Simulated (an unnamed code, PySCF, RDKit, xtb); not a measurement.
# C4H12N2Si: ranking a sample of isomers, part 2 of 3

A sample of isomers of C4H12N2Si is drawn. Aim: find which of them has the lowest free energy at 298.15 K, then its properties. The sample is small against all isomers, and the most stable one of this formula need not be in it.

xtb, the unnamed code and PySCF; isolated molecules. Earlier steps stand in the parts before.

## 6. Ranking at B3LYP-D3(BJ)/def2-SVP

| label | spin | r2SCAN-D4/def2-SVP (kcal/mol) | B3LYP-D3(BJ)/def2-SVP, relaxed (kcal/mol) | time |
| --- | --- | --- | --- | --- |
| c902d | singlet | 0.0 | 0.0 | 33 s |
| c602c | singlet | 5.3 | 2.8 | 1.7 min |
| c471c | singlet | 5.1 | 4.7 | 52 s |
| c241b | singlet | 8.4 | 10.0 | 27 s |
| c029d | singlet | 14.8 | 11.6 | 57 s |
| c597c | singlet | 15.3 | 16.4 | 34 s |

c902d: Some bond lengths: C1–C2 1.525 Å, C3–C4 1.534 Å, C2–N5 1.448 Å, C3–N5 1.459 Å, C4–N6 1.462 Å, N5–Si7 1.750 Å, N6–Si7 1.740 Å, C1–H8 1.101 Å, C1–H9 1.101 Å, C1–H10 1.104 Å, C2–H11 1.114 Å, C2–H12 1.107 Å, C3–H13 1.113 Å, C3–H14 1.106 Å, C4–H15 1.110 Å, C4–H16 1.104 Å. Some angles: C1–C2–N5 112.3°, C3–C4–N6 105.9°, C4–C3–N5 107.2°, C2–N5–C3 116.1°, C2–N5–Si7 126.4°, C3–N5–Si7 109.7°, C4–N6–Si7 110.7°, N5–Si7–N6 93.4°, C1–C2–H11 109.4°, C1–C2–H12 109.0°.

c602c: Some bond lengths: C1–C2 1.335 Å, C2–C3 1.513 Å, C3–C4 1.532 Å, C3–N5 1.461 Å, N5–Si7 1.729 Å, N6–Si7 1.728 Å, C1–H8 1.095 Å, C1–H9 1.094 Å, C2–H10 1.099 Å, C3–H11 1.103 Å, C4–H12 1.104 Å, C4–H13 1.101 Å, C4–H14 1.101 Å, N5–H15 1.015 Å, Si7–H16 1.497 Å, Si7–H17 1.499 Å. Some angles: C1–C2–C3 125.2°, C2–C3–C4 111.4°, C2–C3–N5 110.8°, C4–C3–N5 111.1°, C3–N5–Si7 125.5°, N5–Si7–N6 108.7°, C1–C2–H10 119.7°, C3–C2–H10 115.1°, C2–C1–H8 121.1°, C2–C1–H9 121.8°.

c471c: Some bond lengths: C1–C2 1.556 Å, C2–C3 1.549 Å, C1–C4 1.552 Å, C3–C4 1.549 Å, C1–N6 1.438 Å, N5–Si7 1.729 Å, N6–Si7 1.731 Å, N5–H8 1.014 Å, N5–H9 1.015 Å, Si7–H10 1.498 Å, Si7–H11 1.498 Å, N6–H12 1.016 Å, C1–H13 1.102 Å, C2–H14 1.103 Å, C2–H15 1.101 Å, C3–H16 1.100 Å. Some angles: C1–C2–C3 88.3°, C2–C1–C4 88.3°, C2–C1–N6 120.9°, C4–C1–N6 119.4°, C2–C3–C4 88.6°, C1–C4–C3 88.4°, C1–N6–Si7 125.9°, N5–Si7–N6 108.4°, C1–C2–H14 110.3°, C1–C2–H15 118.1°.

c241b: Some bond lengths: C1–C2 1.536 Å, C2–C3 1.546 Å, C3–C4 1.535 Å, C1–N5 1.459 Å, C4–N6 1.461 Å, C2–Si7 1.905 Å, N6–Si7 1.739 Å, N5–H8 1.020 Å, N5–H9 1.021 Å, C1–H10 1.105 Å, C1–H11 1.104 Å, C2–H12 1.108 Å, C3–H13 1.103 Å, C3–H14 1.105 Å, C4–H15 1.105 Å, C4–H16 1.111 Å. Some angles: C1–C2–C3 114.1°, C1–C2–Si7 117.4°, C3–C2–Si7 101.8°, C2–C1–N5 116.6°, C2–C3–C4 109.3°, C3–C4–N6 106.5°, C4–N6–Si7 113.4°, C2–Si7–N6 93.8°, C1–C2–H12 108.5°, C3–C2–H12 108.4°.

## 7. Are they minima? Harmonic frequencies

The lowest few in one piece go on as finalists (c597c drops out). In this search the thermal terms come from GFN2-xTB at its own nearest minimum. The first, c902d:

Contents of start.xyz:

```xyz
19
c902d
C     -1.851522     1.502337    -1.460811
C     -1.716344     0.358424    -0.462018
C     -0.274417    -0.594722     1.297789
C      1.123081    -0.378854     1.892544
N     -0.435609     0.367065     0.212517
N      2.001449    -0.091141     0.759256
Si     1.120572     0.697800    -0.516949
H     -1.716764     2.474129    -0.960925
H     -2.842701     1.490026    -1.939242
H     -1.099768     1.425929    -2.265094
H     -1.897766    -0.609528    -0.982148
H     -2.518972     0.443741     0.295798
H     -0.372817    -1.641916     0.935026
H     -1.052810    -0.447143     2.068896
H      1.085128     0.453950     2.624999
H      1.448204    -1.281642     2.438492
H      2.969191     0.099823     0.991353
H      1.385652     2.160122    -0.699631
H      1.348227     0.069993    -1.859107
```

Command:

```
xtb start.xyz --gfn 2 --ohess tight
```

Standard output (excerpt; [...] marks lines left out):

```text
[...]
         ::                     SUMMARY                     ::
         :::::::::::::::::::::::::::::::::::::::::::::::::::::
         :: total energy             -22.307031695917 Eh    ::
         :: gradient norm              0.000088874479 Eh/a0 ::
         :: HOMO-LUMO gap              4.845552525740 eV    ::
         ::.................................................::
         :: SCC energy               -22.587212693647 Eh    ::
         :: -> isotropic ES            0.032156141922 Eh    ::
         :: -> anisotropic ES          0.008596488165 Eh    ::
         :: -> anisotropic XC          0.009231330251 Eh    ::
         :: -> dispersion             -0.014058195166 Eh    ::
         :: repulsion energy           0.280180997730 Eh    ::
         :: add. restraining           0.000000000000 Eh    ::
         :: total charge              -0.000000000000 e     ::
         :::::::::::::::::::::::::::::::::::::::::::::::::::::
[...]
          | TOTAL ENERGY              -22.307031695930 Eh   |
          | TOTAL ENTHALPY            -22.138319818572 Eh   |
          | TOTAL FREE ENERGY         -22.180955753857 Eh   |
          | GRADIENT NORM               0.000088931506 Eh/α |
[...]
```

## 8. Zero-point energy and free-energy terms

As xtb prints them, at 298.15 K, with its own treatment of low modes:

| label | SMILES | spin | lowest mode (cm⁻¹) | zero-point (kcal/mol) | G − E (kcal/mol) |
| --- | --- | --- | --- | --- | --- |
| c902d | CCN1CCN[SiH2]1 | singlet | 70 | 99.8 | 79.1 |
| c602c | C=C[C@H](C)N[SiH2]N | singlet | 37 | 97.3 | 75.1 |
| c471c | N[SiH2]NC1CCC1 | singlet | 45 | 99.3 | 77.8 |
| c241b | NC[C@@H]1CCN[SiH2]1 | singlet | 84 | 100.3 | 79.7 |
| c029d | C/C=N\[SiH2]N(C)C | singlet | 15 | 97.0 | 74.5 |

## 9. The final energy

Single points at CCSD(T)/def2-SVP + MP2/def2-TZVPP - MP2/def2-SVP on the refined geometries decide the order.

c902d, CCSD(T)/def2-SVP:

Contents of input.yaml:

```yaml
crystal:
  periodic: [false, false, false]
  atoms:
    - {symbol: C, position_ang: [-1.851522, 1.502337, -1.460811]}
    - {symbol: C, position_ang: [-1.716344, 0.358424, -0.462018]}
    - {symbol: C, position_ang: [-0.274417, -0.594722, 1.297789]}
    - {symbol: C, position_ang: [1.123081, -0.378854, 1.892544]}
    - {symbol: N, position_ang: [-0.435609, 0.367065, 0.212517]}
    - {symbol: "N", position_ang: [2.001449, -0.091141, 0.759256]}
    - {symbol: Si, position_ang: [1.120572, 0.697800, -0.516949]}
    - {symbol: H, position_ang: [-1.716764, 2.474129, -0.960925]}
    - {symbol: H, position_ang: [-2.842701, 1.490026, -1.939242]}
    - {symbol: H, position_ang: [-1.099768, 1.425929, -2.265094]}
    - {symbol: H, position_ang: [-1.897766, -0.609528, -0.982148]}
    - {symbol: H, position_ang: [-2.518972, 0.443741, 0.295798]}
    - {symbol: H, position_ang: [-0.372817, -1.641916, 0.935026]}
    - {symbol: H, position_ang: [-1.052810, -0.447143, 2.068896]}
    - {symbol: H, position_ang: [1.085128, 0.453950, 2.624999]}
    - {symbol: H, position_ang: [1.448204, -1.281642, 2.438492]}
    - {symbol: H, position_ang: [2.969191, 0.099823, 0.991353]}
    - {symbol: H, position_ang: [1.385652, 2.160122, -0.699631]}
    - {symbol: H, position_ang: [1.348227, 0.069993, -1.859107]}
basis:
  gaussian: {orbitals: def2-SVP}
correlation: {method: ccsd_t, frozen_orbitals: {"N": 1, Si: 5, H: 0, C: 1}}
```

Command:

```
dft run input.yaml --threads 4 --pin off --max-ram 7830MiB --events-out events.jsonl --progress --plain --runs-dir runs
```

Standard output (excerpt; [...] marks lines left out):

```text
Warning: RAYON_NUM_THREADS=4 ignored (pool sized by the plan → 4); use --threads N
Functional definition: HF
  name "HF"
[...]
1662 factors; integrals over basis functions are off by at most 1.4e-3 eV
[...]
mean field -15130.38432782 eV, -556.0313683047 hartree, gradient 2.1e-6 eV, S^2 0.000000; 0 other end points of the search recorded, 0 dependent functions left out
11 core orbitals not correlated: weight in the atoms' cores, before any rotation towards them, 1.000 or more for the frozen orbitals, at most 0.000 for the correlated occupied ones
reference -15130.38432782 eV, -556.0313683047 hartree; 21, 21 occupied and 130, 130 virtual orbitals, 1662 factors
second order -27.13456482 eV of doubles, -0.00000000 eV of singles
cycle   1  -28.44406305 eV  change    -1.3e0 eV  update   1.1e-1
[...]
cycle   8  -29.33242714 eV  change    2.0e-5 eV  update   5.1e-5
perturbative correction -0.89729522 eV, -0.0329749910 hartree
Total energy: -15160.61405018 eV, -557.1422901108 hartree
```

Run time: 59 s. Hardware: 4 threads of Arm Neoverse V1, shared host; peak memory 1.8 GiB.

## 10. c902d at MP2/def2-TZVPP

Contents of input.yaml:

```yaml
crystal:
  periodic: [false, false, false]
  atoms:
    - symbol: C
      position_ang: [-1.851522, 1.502337, -1.460811]
    - symbol: C
      position_ang: [-1.716344, 0.358424, -0.462018]
    - symbol: C
      position_ang: [-0.274417, -0.594722, 1.297789]
    - symbol: C
      position_ang: [1.123081, -0.378854, 1.892544]
    - symbol: N
      position_ang: [-0.435609, 0.367065, 0.212517]
    - symbol: N
      position_ang: [2.001449, -0.091141, 0.759256]
    - symbol: Si
      position_ang: [1.120572, 0.697800, -0.516949]
    - symbol: H
      position_ang: [-1.716764, 2.474129, -0.960925]
    - symbol: H
      position_ang: [-2.842701, 1.490026, -1.939242]
    - symbol: H
      position_ang: [-1.099768, 1.425929, -2.265094]
    - symbol: H
      position_ang: [-1.897766, -0.609528, -0.982148]
    - symbol: H
      position_ang: [-2.518972, 0.443741, 0.295798]
    - symbol: H
      position_ang: [-0.372817, -1.641916, 0.935026]
    - symbol: H
      position_ang: [-1.052810, -0.447143, 2.068896]
    - symbol: H
      position_ang: [1.085128, 0.453950, 2.624999]
    - symbol: H
      position_ang: [1.448204, -1.281642, 2.438492]
    - symbol: H
      position_ang: [2.969191, 0.099823, 0.991353]
    - symbol: H
      position_ang: [1.385652, 2.160122, -0.699631]
    - symbol: H
      position_ang: [1.348227, 0.069993, -1.859107]
basis:
  gaussian:
    orbitals: def2-TZVPP
total_charge: 0
correlation:
  method: mp2
  frozen_orbitals: {"N": 1, Si: 5, H: 0, C: 1}
```

Command:

```
dft run input.yaml --threads 4 --pin off --max-ram 7830MiB --events-out events.jsonl --progress --plain --runs-dir runs
```

Standard output (excerpt; [...] marks lines left out):

```text
Warning: RAYON_NUM_THREADS=4 ignored (pool sized by the plan → 4); use --threads N
[... 2 set-up lines as earlier in the session ...]
[...]
2308 factors; integrals over basis functions are off by at most 9.8e-4 eV
[...]
mean field -15141.35541509 eV, -556.4345483251 hartree, gradient 2.5e-6 eV, S^2 0.000000; 0 other end points of the search recorded, 0 dependent functions left out
11 core orbitals not correlated: weight in the atoms' cores, before any rotation towards them, 1.000 or more for the frozen orbitals, at most 0.000 for the correlated occupied ones
reference -15141.35541509 eV, -556.4345483251 hartree; 21, 21 occupied and 364, 364 virtual orbitals, 2308 factors
second order -33.50101925 eV of doubles, -0.00000000 eV of singles
Total energy: -15174.85643433 eV, -557.6656880747 hartree
```

It took 15 s on 4 threads of Arm Neoverse V1, shared host; peak memory 1.7 GiB.

## 11. c602c at CCSD(T)/def2-SVP

Contents of input.yaml:

```yaml
crystal:
  periodic: [false, false, false]
  atoms:
    - {symbol: C, position_ang: [2.193845, -0.794253, -0.390448]}
    - {symbol: C, position_ang: [1.438936, 0.037734, 0.330583]}
    - {symbol: C, position_ang: [0.140359, 0.660700, -0.132357]}
    - {symbol: C, position_ang: [0.213773, 2.190352, -0.104141]}
    - {symbol: "N", position_ang: [-0.983010, 0.172770, 0.664029]}
    - {symbol: N, position_ang: [-1.149441, -2.329790, -0.599483]}
    - {symbol: Si, position_ang: [-2.058210, -1.102689, 0.208982]}
    - {symbol: H, position_ang: [1.906852, -1.079557, -1.408034]}
    - {symbol: H, position_ang: [3.118167, -1.224580, 0.005458]}
    - {symbol: H, position_ang: [1.742060, 0.298033, 1.354543]}
    - {symbol: H, position_ang: [-0.030446, 0.334782, -1.171741]}
    - {symbol: H, position_ang: [0.388919, 2.550967, 0.924412]}
    - {symbol: H, position_ang: [1.036463, 2.562986, -0.734023]}
    - {symbol: H, position_ang: [-0.734076, 2.623584, -0.458213]}
    - {symbol: H, position_ang: [-1.009509, 0.530679, 1.613739]}
    - {symbol: H, position_ang: [-3.116514, -0.743310, -0.786638]}
    - {symbol: H, position_ang: [-2.749722, -1.453979, 1.491234]}
    - {symbol: H, position_ang: [-0.323299, -2.744161, -0.180054]}
    - {symbol: H, position_ang: [-1.568572, -2.928615, -1.302520]}
basis:
  gaussian:
    orbitals: def2-SVP
correlation:
  method: ccsd_t
  frozen_orbitals: {"N": 1, Si: 5, H: 0, C: 1}
```

Command:

```
dft run input.yaml --threads 4 --pin off --max-ram 7830MiB --events-out events.jsonl --progress --plain --runs-dir runs
```

Standard output (excerpt; [...] marks lines left out):

```text
Warning: RAYON_NUM_THREADS=4 ignored (pool sized by the plan → 4); use --threads N
[... 2 set-up lines as earlier in the session ...]
[...]
1660 factors; integrals over basis functions are off by at most 1.3e-3 eV
[...]
mean field -15130.31637305 eV, -556.0288710128 hartree, gradient 1.7e-6 eV, S^2 0.000000; 0 other end points of the search recorded, 0 dependent functions left out
11 core orbitals not correlated: weight in the atoms' cores, before any rotation towards them, 1.000 or more for the frozen orbitals, at most 0.000 for the correlated occupied ones
reference -15130.31637305 eV, -556.0288710128 hartree; 21, 21 occupied and 130, 130 virtual orbitals, 1660 factors
second order -27.06249481 eV of doubles, -0.00000000 eV of singles
cycle   1  -28.36485946 eV  change    -1.3e0 eV  update   1.1e-1
[...]
cycle   9  -29.27601165 eV  change    3.9e-6 eV  update   2.4e-5
perturbative correction -0.91441023 eV, -0.0336039561 hartree
Total energy: -15160.50679493 eV, -557.1383485530 hartree
```

It took 62 s on 4 threads of Arm Neoverse V1, shared host; peak memory 1.8 GiB.

## 12. The ranking

Energies in kcal/mol from c602c; G adds the thermal terms to the CCSD(T)/def2-SVP + MP2/def2-TZVPP - MP2/def2-SVP energy. The columns left of the relaxed level are at the tight-binding geometries.

| label | SMILES | spin | GFN2-xTB | HF/STO-3G | r2SCAN-D4/def2-SVP | B3LYP-D3(BJ)/def2-SVP | HF/def2-SVP | MP2/def2-SVP | CCSD(T)/def2-SVP + MP2/def2-TZVPP - MP2/def2-SVP | G | share at equilibrium | T1 |
| --- | --- | --- | --- | --- | --- | --- | --- | --- | --- | --- | --- | --- |
| c602c | C=C[C@H](C)N[SiH2]N | singlet | 0.0 | 0.0 | 0.0 | 0.0 | 0.0 | 0.0 | 0.0 | 0.0 | 100.0 % | 0.010 |
| c471c | N[SiH2]NC1CCC1 | singlet | -13.3 | -25.0 | -0.2 | 1.8 | 3.1 | -0.1 | 2.5 | 5.1 | < 0.1 % | 0.009 |
| c902d | CCN1CCN[SiH2]1 | singlet | -28.9 | -40.5 | -5.3 | -2.8 | -1.6 | -3.2 | 1.2 | 5.2 | < 0.1 % | 0.010 |
| c029d | C/C=N\[SiH2]N(C)C | singlet | -8.9 | -5.8 | 9.5 | 8.7 | 10.5 | 12.5 | 15.2 | 14.5 | < 0.1 % | 0.012 |
| c241b | NC[C@@H]1CCN[SiH2]1 | singlet | -2.5 | -29.7 | 3.2 | 7.2 | 10.8 | 6.1 | 10.5 | 15.0 | < 0.1 % | 0.009 |

Lowest found: c602c, `C=C[C@H](C)N[SiH2]N`, a singlet. Some bond lengths: C1–C2 1.335 Å, C2–C3 1.513 Å, C3–C4 1.532 Å, C3–N5 1.461 Å, N5–Si7 1.729 Å, N6–Si7 1.728 Å, C1–H8 1.095 Å, C1–H9 1.094 Å, C2–H10 1.099 Å, C3–H11 1.103 Å, C4–H12 1.104 Å, C4–H13 1.101 Å, C4–H14 1.101 Å, N5–H15 1.015 Å, Si7–H16 1.497 Å, Si7–H17 1.499 Å. Some angles: C1–C2–C3 125.2°, C2–C3–C4 111.4°, C2–C3–N5 110.8°, C4–C3–N5 111.1°, C3–N5–Si7 125.5°, N5–Si7–N6 108.7°, C1–C2–H10 119.7°, C3–C2–H10 115.1°, C2–C1–H8 121.1°, C2–C1–H9 121.8°.

```xyz
19

C     2.1938   -0.7943   -0.3904
C     1.4389    0.0377    0.3306
C     0.1404    0.6607   -0.1324
C     0.2138    2.1904   -0.1041
N    -0.9830    0.1728    0.6640
N    -1.1494   -2.3298   -0.5995
Si   -2.0582   -1.1027    0.2090
H     1.9069   -1.0796   -1.4080
H     3.1182   -1.2246    0.0055
H     1.7421    0.2980    1.3545
H    -0.0304    0.3348   -1.1717
H     0.3889    2.5510    0.9244
H     1.0365    2.5630   -0.7340
H    -0.7341    2.6236   -0.4582
H    -1.0095    0.5307    1.6137
H    -3.1165   -0.7433   -0.7866
H    -2.7497   -1.4540    1.4912
H    -0.3233   -2.7442   -0.1801
H    -1.5686   -2.9286   -1.3025
```

## 13. Density, orbitals and dipole (PBE0/def2-SVPD)

Changes to input.yaml since step 11:

```diff
@@ -7,3 +7,3 @@
     - {symbol: C, position_ang: [0.213773, 2.190352, -0.104141]}
-    - {symbol: "N", position_ang: [-0.983010, 0.172770, 0.664029]}
+    - {symbol: N, position_ang: [-0.983010, 0.172770, 0.664029]}
     - {symbol: N, position_ang: [-1.149441, -2.329790, -0.599483]}
@@ -24,5 +24,6 @@
   gaussian:
-    orbitals: def2-SVP
-correlation:
-  method: ccsd_t
-  frozen_orbitals: {"N": 1, Si: 5, H: 0, C: 1}
+    orbitals: def2-SVPD
+total_charge: 0
+hamiltonian:
+  xc: {name: PBE0}
+output: {forces: true, orbitals: {seedname: orbitals}}
```

Command:

```
dft run input.yaml --threads 4 --pin off --max-ram 7830MiB --events-out events.jsonl --progress --plain --runs-dir runs
```

Standard output (excerpt; [...] marks lines left out):

```text
Warning: RAYON_NUM_THREADS=4 ignored (pool sized by the plan → 4); use --threads N
Functional definition: PBE0
  name "PBE0"
[...]
2039 factors; their error is unknown
[...]
mean field -15182.78357632 eV, -557.9570051693 hartree, gradient 4.9e-5 eV, S^2 0.000000; 0 other end points of the search recorded, 0 dependent functions left out
[...]
reference -15182.78361926 eV, -557.9570067476 hartree; 32, 32 occupied and 208, 208 virtual orbitals, 2039 factors
[...]
Atom 14 at    -1.009509     0.530679     1.613739 Å, force    -0.044113    -0.064319    -0.149309 eV/Å
Atom 15 at    -3.116514    -0.743310    -0.786638 Å, force     0.007345     0.035261    -0.039042 eV/Å
Atom 16 at    -2.749722    -1.453979     1.491234 Å, force     0.012635    -0.031365     0.013665 eV/Å
Atom 17 at    -0.323299    -2.744161    -0.180054 Å, force    -0.139483     0.060255    -0.088340 eV/Å
Atom 18 at    -1.568572    -2.928615    -1.302520 Å, force     0.072782     0.111995     0.131352 eV/Å
Dipole moment:     0.176760    -0.067878     0.025553 e Å
```

It took 9 s on 4 threads of Arm Neoverse V1, shared host; peak memory 0.9 GiB.

[end of part 2 of 3]
